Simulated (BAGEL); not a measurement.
**SiH4O4 (orthosilicic acid), step by step**

We compute the energy (HF/def2-SV(P)), then the energy (NEVPT2(2,2)/def2-SV(P)) of SiH4O4 (orthosilicic acid). 

The results are computed with BAGEL 1.2.2.

### Step 1. Starting point

SiH4O4: 9 atoms, total charge 0, spin state singlet. SMILES: `O[Si](O)(O)O`. At this shape the atoms don't form one bonded unit as the SMILES string has it.

Bond lengths: O1–Si2 1.631 Å, Si2–O3 1.631 Å, Si2–O4 1.631 Å, Si2–O5 1.631 Å, O1–H6 0.958 Å, O3–H7 0.958 Å, O5–H9 0.958 Å. Angles: O1–Si2–O3 106.4°, O1–Si2–O4 115.8°, O1–Si2–O5 106.4°, O3–Si2–O4 106.4°, O3–Si2–O5 115.8°, O4–Si2–O5 106.4°, Si2–O1–H6 116.6°, Si2–O3–H7 116.6°, Si2–O5–H9 116.6°.

### Step 2. The energy at HF/def2-SV(P) (density fitting with svp-jkfit) (run 1)

File calc.json:

```json
{ "bagel" : [

{
  "title" : "molecule",
  "basis" : "def2-sv_p_.json",
  "df_basis" : "svp-jkfit",
  "angstrom" : "true",
  "geometry" : [
    { "atom" : "O", "xyz" : [       0.335762,       1.544675,      -1.882999 ] },
    { "atom" : "Si", "xyz" : [       1.304822,       0.768355,      -0.825479 ] },
    { "atom" : "O", "xyz" : [       2.832422,       1.202005,      -1.197589 ] },
    { "atom" : "O", "xyz" : [       1.261672,      -0.860955,      -0.885339 ] },
    { "atom" : "O", "xyz" : [       0.789412,       1.187695,       0.664021 ] },
    { "atom" : "H", "xyz" : [       0.665352,       1.638075,      -2.777769 ] },
    { "atom" : "H", "xyz" : [       3.531092,       0.633155,      -0.871629 ] },
    { "atom" : "H", "xyz" : [      -0.768040,      -2.056130,       0.398680 ] },
    { "atom" : "H", "xyz" : [       0.486022,       2.089745,       0.774601 ] }
  ]
},

{ "title" : "hf" },

{ "title" : "print", "file" : "orbitals.molden", "orbitals" : "true" }

]}
```

The basis set def2-SV(P) is read from a file made from the Basis Set Exchange's data (not shown).

The run is started by

```
BAGEL_NUM_THREADS=1 BAGEL calc.json > calc.out
```

Log:

```text
* using 1 threads per process

  ===============================================================
  ===============================================================

  *** Geometry ***

  { "atom" : "O", "xyz" : [      0.634498,      2.919013,     -3.558352 ] },
  { "atom" : "Si", "xyz" : [      2.465756,      1.451981,     -1.559929 ] },
  { "atom" : "O", "xyz" : [      5.352502,      2.271460,     -2.263115 ] },
  { "atom" : "O", "xyz" : [      2.384215,     -1.626969,     -1.673048 ] },
  { "atom" : "O", "xyz" : [      1.491772,      2.244418,      1.254818 ] },
  { "atom" : "H", "xyz" : [      1.257333,      3.095513,     -5.249223 ] },
  { "atom" : "H", "xyz" : [      6.672797,      1.196490,     -1.647140 ] },
  { "atom" : "H", "xyz" : [     -1.451385,     -3.885523,      0.753396 ] },
  { "atom" : "H", "xyz" : [      0.918448,      3.949046,      1.463784 ] },

  Number of auxiliary basis functions:      508

  Since a DF basis is specified, we compute 2- and 3-index integrals:
    o Being stored without compression. Storage requirement is 0.027 GB

  Number of basis functions:       82
  Number of electrons      :       50

    * METHOD: MOLECULE                             0.19

  *** RHF ***

  === Nuclear Repulsion ===
   264.5624742865

      * DIIS with orbital gradients will be used.

  === RHF iteration (def2-sv_p_.json) ===
      0       -589.64022582          0.02945389           0.06
      1       -589.31759743          0.03242230           0.06
      2       -590.07752620          0.01306659           0.06
      3       -590.21904424          0.00248935           0.06
      4       -590.22745940          0.00204680           0.06
      5       -590.22899528          0.00166427           0.06
      6       -590.23034121          0.00081490           0.06
      7       -590.23081904          0.00006493           0.06
      8       -590.23082516          0.00004043           0.06
      9       -590.23082964          0.00002658           0.06
     10       -590.23083324          0.00001305           0.07
     11       -590.23083402          0.00000659           0.06
     12       -590.23083421          0.00000486           0.06
     13       -590.23083424          0.00000374           0.06
     14       -590.23083429          0.00000284           0.06
     15       -590.23083433          0.00000243           0.06
     16       -590.23083440          0.00000150           0.06
     17       -590.23083442          0.00000077           0.06
     18       -590.23083442          0.00000044           0.06
     19       -590.23083442          0.00000036           0.06
     20       -590.23083442          0.00000022           0.06
     21       -590.23083442          0.00000015           0.06
     22       -590.23083442          0.00000011           0.06
     23       -590.23083442          0.00000006           0.06
     24       -590.23083442          0.00000005           0.06
     25       -590.23083442          0.00000004           0.06
     26       -590.23083442          0.00000004           0.06
     27       -590.23083442          0.00000003           0.07
     28       -590.23083442          0.00000002           0.06
     29       -590.23083442          0.00000001           0.05
     30       -590.23083442          0.00000001           0.05
    * SCF iteration converged.

    * Permanent dipole moment:
           (    0.361219,     0.310517,    -0.248800) a.u.

    * METHOD: HF                                   2.00

    * METHOD: PRINT                                0.01

  ===============================================================
```

Wall time 2.6 s (1 thread of Intel Xeon 6975P-C (Granite Rapids), shared host); peak memory 0.15 GiB.

### Step 3. A single-point energy at NEVPT2(2,2)/def2-SV(P) (density fitting with svp-jkfit) (run 2)

File nevpt2.json:

```json
{ "bagel": [

{
  "title": "molecule",
  "basis": "def2-sv_p_.json",
  "df_basis": "svp-jkfit",
  "angstrom": true,
  "geometry": [
    { "atom": "O", "xyz": [       0.335762,       1.544675,      -1.882999 ] },
    { "atom": "Si", "xyz": [       1.304822,       0.768355,      -0.825479 ] },
    { "atom": "O", "xyz": [       2.832422,       1.202005,      -1.197589 ] },
    { "atom": "O", "xyz": [       1.261672,      -0.860955,      -0.885339 ] },
    { "atom": "O", "xyz": [       0.789412,       1.187695,       0.664021 ] },
    { "atom": "H", "xyz": [       0.665352,       1.638075,      -2.777769 ] },
    { "atom": "H", "xyz": [       3.531092,       0.633155,      -0.871629 ] },
    { "atom": "H", "xyz": [      -0.768040,      -2.056130,       0.398680 ] },
    { "atom": "H", "xyz": [       0.486022,       2.089745,       0.774601 ] }
  ]
},

{ "title": "hf" },

{ "title": "nevpt2", "nstate": 1, "nact": 2, "nclosed": 24, "active": [25, 26], "maxiter": 200, "natocc": true, "ncore": 9 },

{ "title": "print", "file": "orbitals.molden", "orbitals": true }

]}
```

The basis set def2-SV(P) is read from a file made from the Basis Set Exchange's data (not shown).

The run is started by

```
BAGEL_NUM_THREADS=1 BAGEL nevpt2.json > nevpt2.out
```

Log:

```text
* using 1 threads per process

  ===============================================================
  ===============================================================

  *** Geometry ***

  { "atom" : "O", "xyz" : [      0.634498,      2.919013,     -3.558352 ] },
  { "atom" : "Si", "xyz" : [      2.465756,      1.451981,     -1.559929 ] },
  { "atom" : "O", "xyz" : [      5.352502,      2.271460,     -2.263115 ] },
  { "atom" : "O", "xyz" : [      2.384215,     -1.626969,     -1.673048 ] },
  { "atom" : "O", "xyz" : [      1.491772,      2.244418,      1.254818 ] },
  { "atom" : "H", "xyz" : [      1.257333,      3.095513,     -5.249223 ] },
  { "atom" : "H", "xyz" : [      6.672797,      1.196490,     -1.647140 ] },
  { "atom" : "H", "xyz" : [     -1.451385,     -3.885523,      0.753396 ] },
  { "atom" : "H", "xyz" : [      0.918448,      3.949046,      1.463784 ] },

  Number of auxiliary basis functions:      508

  Since a DF basis is specified, we compute 2- and 3-index integrals:
    o Being stored without compression. Storage requirement is 0.027 GB

  Number of basis functions:       82
  Number of electrons      :       50

    * METHOD: MOLECULE                             0.29

  *** RHF ***

  === Nuclear Repulsion ===
   264.5624742865

      * DIIS with orbital gradients will be used.

  === RHF iteration (def2-sv_p_.json) ===
      0       -589.64022582          0.02945389           0.09
      1       -589.31759743          0.03242230           0.09
      2       -590.07752620          0.01306659           0.12
      3       -590.21904424          0.00248935           0.10
      4       -590.22745940          0.00204680           0.06
      5       -590.22899528          0.00166427           0.05
      6       -590.23034121          0.00081490           0.05
      7       -590.23081904          0.00006493           0.06
      8       -590.23082516          0.00004043           0.06
      9       -590.23082964          0.00002658           0.06
     10       -590.23083324          0.00001305           0.05
     11       -590.23083402          0.00000659           0.06
     12       -590.23083421          0.00000486           0.06
     13       -590.23083424          0.00000374           0.05
     14       -590.23083429          0.00000284           0.05
     15       -590.23083433          0.00000243           0.05
     16       -590.23083440          0.00000150           0.06
     17       -590.23083442          0.00000077           0.06
     18       -590.23083442          0.00000044           0.06
     19       -590.23083442          0.00000036           0.07
     20       -590.23083442          0.00000022           0.07
     21       -590.23083442          0.00000015           0.07
     22       -590.23083442          0.00000011           0.09
     23       -590.23083442          0.00000006           0.06
     24       -590.23083442          0.00000005           0.06
     25       -590.23083442          0.00000004           0.05
     26       -590.23083442          0.00000004           0.05
     27       -590.23083442          0.00000003           0.06
     28       -590.23083442          0.00000002           0.05
     29       -590.23083442          0.00000001           0.06
     30       -590.23083442          0.00000001           0.06
    * SCF iteration converged.

    * Permanent dipole moment:
           (    0.361219,     0.310517,    -0.248800) a.u.

    * METHOD: HF                                   2.19

    * freezing 9 orbitals
  ---------------------------
      CASSCF calculation
  ---------------------------

    ==== Active orbitals : =====
         Orbital 25
         Orbital 26
    ============================

    * nstate   :      1
    * nclosed  :     24
    * nact     :      2
    * nvirt    :     56
  === CASSCF iteration (def2-sv_p_.json) ===

    * Using the second-order algorithm

      0  0      -590.37357643     9.18e-03      0.02

      1  0      -590.40385505     1.48e-03      0.40

      2  0      -590.40453925     1.08e-04      0.40

      3  0      -590.40454324     1.93e-05      0.41

      4  0      -590.40454337     3.63e-06      0.37

      5  0      -590.40454337     6.82e-07      0.38

      6  0      -590.40454337     1.28e-07      0.44

      7  0      -590.40454337     2.42e-08      0.44

      8  0      -590.40454337     4.55e-09      0.41

    * Second-order optimization converged. *

     guess   0:   closed 1.                   open ..

  === FCI iteration ===

      0  0      -590.20008641     1.28e-01      0.00
      1  0      -590.39431598     3.37e-02      0.00
      2  0 *    -590.40454337     7.54e-16      0.00

     * ci vector, state   0, <S^2> = 0.0000
       2.     0.7736425262
       .2    -0.6336223178

  === DF-NEVPT2 calculation ===

    * 3-index integral transformation done
    * assembly done

      NEVPT2 correlation energy:   -0.7656021859      0.18

          (+0)     -0.7070107937
          (+0)'    -0.0086907224
          (+1)     -0.0112578694
          (+1)'    -0.0000000000
          (+2)     -0.0000434933
          (-1)     -0.0385239077
          (-1)'     0.0000000000
          (-2)     -0.0000753993

      NEVPT2 total energy:       -591.1701455558

    * METHOD: NEVPT2                               3.75

    * METHOD: PRINT                                0.01

  ===============================================================
```

It took 6.9 s on 1 thread of Intel Xeon 6975P-C (Granite Rapids), shared host; peak memory 0.15 GiB.

### Step 4. Outcome

| quantity | value |
| --- | --- |
| run 1, HF/def2-SV(P): total energy | -590.23083 Eh |
| run 1, HF/def2-SV(P): dipole moment | 1.37 D |
| run 1, HF/def2-SV(P): HOMO energy | -10.17 eV |
| run 1, HF/def2-SV(P): LUMO energy | -3.52 eV |
| run 1, HF/def2-SV(P): HOMO–LUMO gap | 6.64 eV |
| run 2, NEVPT2(2,2)/def2-SV(P): total energy | -591.17015 Eh |

What this shows: One bond (run 1, HF/def2-SV(P)) is far stretched, which a spin-restricted single reference describes badly; a broken-symmetry solution may lie lower.
